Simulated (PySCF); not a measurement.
**How the numerical set-up moves the result for TeO3⁻**

Which parts of the numerical set-up matter for TeO3⁻? Each run edits the base script.

The runs use PySCF 2.14.0; each script names its method and basis.

2 further runs of the same task are left out: 2 that didn't finish.

## 1. The system as given

TeO3⁻: 4 atoms, charge -1, spin multiplicity 2.

Bond lengths: Te1–O2 1.932 Å, Te1–O3 1.932 Å, Te1–O4 1.932 Å. Angles: O2–Te1–O3 102.0°, O2–Te1–O4 102.0°, O3–Te1–O4 102.0°.

## 2. The base run

input.py

```python
from pyscf import gto, scf, mp

mol = gto.M(
    atom='Te 0 0 -0.2298; O 1.7345 0 0.6221; O -0.8673 1.5021 0.6221; O -0.8672 -1.5021 0.6221',
    basis='3-21g',
    charge=-1,
    spin=1,
    verbose=4,
)
mf = scf.UHF(mol)
mf.kernel()
mp.MP2(mf, frozen=21).kernel()
mf.dip_moment()
print('orbital energies (hartree):', [e[max(0, n-3):n+3].round(4) for e, n in zip(mf.mo_energy, mol.nelec)])
```

Command:

```sh
$ python input.py
```

The log of this run is left out.

It gives: E(SCF) = -6805.854408 Eh, 15 cycles, E(MP2) − E(SCF) = -0.39811 Eh, ⟨S²⟩ = 1.218.

⟨S²⟩ = 1.22 against 0.75 for a pure state: the determinant is spin-contaminated. No relativity is included for the heavy element. The dipole of an ion depends on the origin.

## 3. Crenbl (core potential on)

Variant 1 changes basis set: 3-21g → crenbl; core potential: off → on; frozen orbitals: 21 → none. The core potential changes with it: totals don't compare.

Edit input.py of step 2 so:

```diff
@@ -4,3 +4,4 @@
     atom='Te 0 0 -0.2298; O 1.7345 0 0.6221; O -0.8673 1.5021 0.6221; O -0.8672 -1.5021 0.6221',
-    basis='3-21g',
+    basis='crenbl',
+    ecp={'Te': 'crenbl', 'O': 'crenbl'},
     charge=-1,
@@ -11,3 +12,3 @@
 mf.kernel()
-mp.MP2(mf, frozen=21).kernel()
+mp.MP2(mf).kernel()
 mf.dip_moment()
```

Command:

```sh
$ python input.py
```

What it wrote:

```text
PySCF version 2.14.0

[INPUT] verbose = 4
[INPUT] num. atoms = 4
[INPUT] num. electrons = 35
[INPUT] charge = -1
[INPUT] spin (= nelec alpha-beta = 2S) = 1
[INPUT] symmetry False subgroup None
[INPUT] Mole.unit = angstrom
[INPUT] Symbol           X                Y                Z      unit          X                Y                Z       unit  Magmom
[INPUT]  1 Te     0.000000000000   0.000000000000  -0.229800000000 AA    0.000000000000   0.000000000000  -0.434259063425 Bohr   0.0
[INPUT]  2 O      1.734500000000   0.000000000000   0.622100000000 AA    3.277729963058   0.000000000000   1.175598622092 Bohr   0.0
[INPUT]  3 O     -0.867300000000   1.502100000000   0.622100000000 AA   -1.638959467835   2.838557611709   1.175598622092 Bohr   0.0
[INPUT]  4 O     -0.867200000000  -1.502100000000   0.622100000000 AA   -1.638770495223  -2.838557611709   1.175598622092 Bohr   0.0

nuclear repulsion = 97.8907179128711
number of shells = 34
number of NR pGTOs = 80
number of NR cGTOs = 80
basis = crenbl
ecp = {'Te': 'crenbl', 'O': 'crenbl'}

******** <class 'pyscf.scf.uhf.UHF'> ********
method = UHF
initial guess = minao
damping factor = 0
level_shift factor = 0
DIIS = <class 'pyscf.scf.diis.CDIIS'>
diis_start_cycle = 1
diis_space = 8
diis_damp = 0
SCF conv_tol = 1e-09
SCF conv_tol_grad = None
SCF max_cycles = 50
direct_scf = True
direct_scf_tol = 1e-13
number electrons alpha = 18  beta = 17
Set gradient conv threshold to 3.16228e-05
init E= -120.539164382263
[... the frontier-level lines of each cycle are left out ...]

cycle= 1 E= -140.987078970751  delta_E= -20.4  |g|= 1.08  |ddm|= 10.2
cycle= 2 E= -141.239743152724  delta_E= -0.253  |g|= 0.386  |ddm|=  3.6
cycle= 3 E= -141.281232179103  delta_E= -0.0415  |g|= 0.098  |ddm|= 0.578
cycle= 4 E= -141.288843833235  delta_E= -0.00761  |g|= 0.0548  |ddm|= 0.277
cycle= 5 E= -141.293341318497  delta_E= -0.0045  |g|= 0.0304  |ddm|= 0.146
cycle= 6 E= -141.298117403982  delta_E= -0.00478  |g|= 0.0148  |ddm|= 0.253
cycle= 7 E= -141.299343247796  delta_E= -0.00123  |g|= 0.00701  |ddm|= 0.139
cycle= 8 E= -141.299610593632  delta_E= -0.000267  |g|= 0.00296  |ddm|= 0.0683
cycle= 9 E= -141.299647169882  delta_E= -3.66e-05  |g|= 0.00127  |ddm|= 0.0221
cycle= 10 E= -141.299652060451  delta_E= -4.89e-06  |g|= 0.000642  |ddm|= 0.0062
cycle= 11 E= -141.299652817932  delta_E= -7.57e-07  |g|= 0.000376  |ddm|= 0.00234
cycle= 12 E= -141.299653024544  delta_E= -2.07e-07  |g|= 0.000109  |ddm|= 0.00154
cycle= 13 E= -141.299653049634  delta_E= -2.51e-08  |g|= 4.73e-05  |ddm|= 0.000538
cycle= 14 E= -141.299653056069  delta_E= -6.43e-09  |g|= 2.51e-05  |ddm|= 0.000294
cycle= 15 E= -141.299653058707  delta_E= -2.64e-09  |g|= 1.86e-05  |ddm|= 0.000158
cycle= 16 E= -141.299653060189  delta_E= -1.48e-09  |g|= 1.68e-05  |ddm|= 7.64e-05
cycle= 17 E= -141.299653061851  delta_E= -1.66e-09  |g|= 1.7e-05  |ddm|= 8.31e-05
cycle= 18 E= -141.299653062028  delta_E= -1.77e-10  |g|= 1.71e-05  |ddm|= 8.3e-06
Extra cycle  E= -141.299653063  delta_E= -9.71e-10  |g|= 1.65e-05  |ddm|= 4.4e-05
converged SCF energy = -141.299653063  <S^2> = 1.1727785  2S+1 = 2.3856056

******** <class 'pyscf.mp.ump2.UMP2'> ********
nocc = (np.int64(18), np.int64(17)), nmo = (80, 80)
E(UMP2) = -141.958473434267  E_corr = -0.658820371267393
E(SCS-UMP2) = -141.923790324594  E_corr = -0.624137261593939
E_corr(same-spin) = -0.192054442992614
E_corr(oppo-spin) = -0.466765928274779

WARN: System has nonzero charge -1; the dipole moment is origin-dependent.
Location of origin: [0. 0. 0.]

Dipole moment(X, Y, Z, Debye):  0.00070,  0.00167, -5.48889
orbital energies (hartree): [array([-0.2699, -0.2699, -0.2538,  0.2829,  0.2829,  0.3451]), array([-0.2508, -0.155 , -0.1549,  0.1791,  0.325 ,  0.3251])]
```

It took 3.8 s on 1 thread, shared host.

Outcome: E(SCF) = -141.299653 Eh, E(MP2) − E(SCF) = -0.65882 Eh, ⟨S²⟩ = 1.173.

⟨S²⟩ = 1.17 against 0.75 for a pure state: the determinant is spin-contaminated.

## 4. Spin-free X2C on

Variant 2 changes spin-free X2C: off → on.

Edit input.py of step 2 so:

```diff
@@ -10,2 +10,3 @@
 mf = scf.UHF(mol)
+mf = mf.sfx2c1e()
 mf.kernel()
```

Command:

```sh
$ python input.py
```

What it wrote:

```text
PySCF version 2.14.0

[INPUT] verbose = 4
[INPUT] num. atoms = 4
[INPUT] num. electrons = 77
[INPUT] charge = -1
[INPUT] spin (= nelec alpha-beta = 2S) = 1
[INPUT] symmetry False subgroup None
[INPUT] Mole.unit = angstrom
[INPUT] Symbol           X                Y                Z      unit          X                Y                Z       unit  Magmom
[INPUT]  1 Te     0.000000000000   0.000000000000  -0.229800000000 AA    0.000000000000   0.000000000000  -0.434259063425 Bohr   0.0
[INPUT]  2 O      1.734500000000   0.000000000000   0.622100000000 AA    3.277729963058   0.000000000000   1.175598622092 Bohr   0.0
[INPUT]  3 O     -0.867300000000   1.502100000000   0.622100000000 AA   -1.638959467835   2.838557611709   1.175598622092 Bohr   0.0
[INPUT]  4 O     -0.867200000000  -1.502100000000   0.622100000000 AA   -1.638770495223  -2.838557611709   1.175598622092 Bohr   0.0

nuclear repulsion = 375.577211143675
number of shells = 28
number of NR pGTOs = 126
number of NR cGTOs = 58
basis = 3-21g
ecp = {}

******** <class 'pyscf.x2c.sfx2c1e.sfX2C1eUHF'> ********
method = sfX2C1eUHF
initial guess = minao
damping factor = 0
level_shift factor = 0
DIIS = <class 'pyscf.scf.diis.CDIIS'>
diis_start_cycle = 1
diis_space = 8
diis_damp = 0
SCF conv_tol = 1e-09
SCF conv_tol_grad = None
SCF max_cycles = 50
direct_scf = True
direct_scf_tol = 1e-13
number electrons alpha = 39  beta = 38

******** <class 'pyscf.x2c.sfx2c1e.SpinFreeX2CHelper'> ********
approx = 1e
xuncontract = 1
Set gradient conv threshold to 3.16228e-05
init E= -6908.15664383474
[... the frontier-level lines of each cycle are left out ...]

cycle= 1 E= -6924.99272555428  delta_E= -16.8  |g|= 0.756  |ddm|= 1.93
cycle= 2 E= -6925.13952631648  delta_E= -0.147  |g|= 0.605  |ddm|= 1.35
cycle= 3 E= -6925.28558394786  delta_E= -0.146  |g|= 0.0711  |ddm|= 0.558
cycle= 4 E= -6925.29905244221  delta_E= -0.0135  |g|= 0.0384  |ddm|= 0.222
cycle= 5 E= -6925.30617284866  delta_E= -0.00712  |g|= 0.0208  |ddm|= 0.233
cycle= 6 E= -6925.30878653139  delta_E= -0.00261  |g|= 0.0104  |ddm|= 0.168
cycle= 7 E= -6925.30952052265  delta_E= -0.000734  |g|= 0.00365  |ddm|= 0.114
cycle= 8 E= -6925.30957145008  delta_E= -5.09e-05  |g|= 0.00184  |ddm|= 0.0187
cycle= 9 E= -6925.30958207143  delta_E= -1.06e-05  |g|= 0.00105  |ddm|= 0.00917
cycle= 10 E= -6925.30958441728  delta_E= -2.35e-06  |g|= 0.000362  |ddm|= 0.00508
cycle= 11 E= -6925.30958467986  delta_E= -2.63e-07  |g|= 0.000135  |ddm|= 0.00143
cycle= 12 E= -6925.30958472229  delta_E= -4.24e-08  |g|= 5.04e-05  |ddm|= 0.000647
cycle= 13 E= -6925.30958472948  delta_E= -7.19e-09  |g|= 2.8e-05  |ddm|= 0.000177
cycle= 14 E= -6925.3095847327  delta_E= -3.23e-09  |g|= 1.93e-05  |ddm|= 0.000134
cycle= 15 E= -6925.3095847352  delta_E= -2.5e-09  |g|= 1.21e-05  |ddm|= 0.000143
cycle= 16 E= -6925.30958473595  delta_E= -7.45e-10  |g|= 1.19e-05  |ddm|= 5.62e-05
Extra cycle  E= -6925.30958473643  delta_E= -4.82e-10  |g|= 1.17e-05  |ddm|= 3.28e-05
converged SCF energy = -6925.30958473643  <S^2> = 1.2296011  2S+1 = 2.4327771

******** <class 'pyscf.mp.ump2.UMP2'> ********
nocc = (np.int64(18), np.int64(17)), nmo = (37, 37)
frozen orbitals 21
E(UMP2) = -6925.70719920222  E_corr = -0.39761446579157
E(SCS-UMP2) = -6925.68989125683  E_corr = -0.380306520404564
E_corr(same-spin) = -0.111727890629215
E_corr(oppo-spin) = -0.285886575162355
Dipole moment(X, Y, Z, Debye):  0.00033,  0.00079, -4.77041
orbital energies (hartree): [array([-0.2141, -0.2141, -0.204 ,  0.3384,  0.3384,  0.4021]), array([-0.2066, -0.09  , -0.09  ,  0.2454,  0.398 ,  0.398 ])]
```

Run time: 2.1 s. Hardware: 1 thread, shared host.

Outcome: E(SCF) = -6925.309585 Eh, E(MP2) − E(SCF) = -0.39761 Eh, ⟨S²⟩ = 1.230.

⟨S²⟩ = 1.23 against 0.75 for a pure state: the determinant is spin-contaminated.

## 5. Side by side

| run | E(SCF) (hartree) | from base (eV) | cycles | gap, α spin (eV) | functions | after the SCF |
| --- | --- | --- | --- | --- | --- | --- |
| base | -6805.854408 | 0 | 15 | 14.63 | 58 | MP2 correlation -10.833 eV, core frozen |
| crenbl (core potential on) | -141.299653 | not comparable | 18 | 14.60 | 80 | MP2 correlation -17.927 eV |
| spin-free X2C on | -6925.309585 | -3250.5410 | 16 | 14.76 | 58 | MP2 correlation -10.820 eV, core frozen |

Wall time on 1 thread, shared host, start-up included: base 2.1 s; crenbl (core potential on) 3.8 s; spin-free X2C on 2.1 s.

In words: Scalar relativity lowers the total energy by 3250.54 eV, nearly all of it in the inner shells; a basis contracted without relativity catches only part of it.
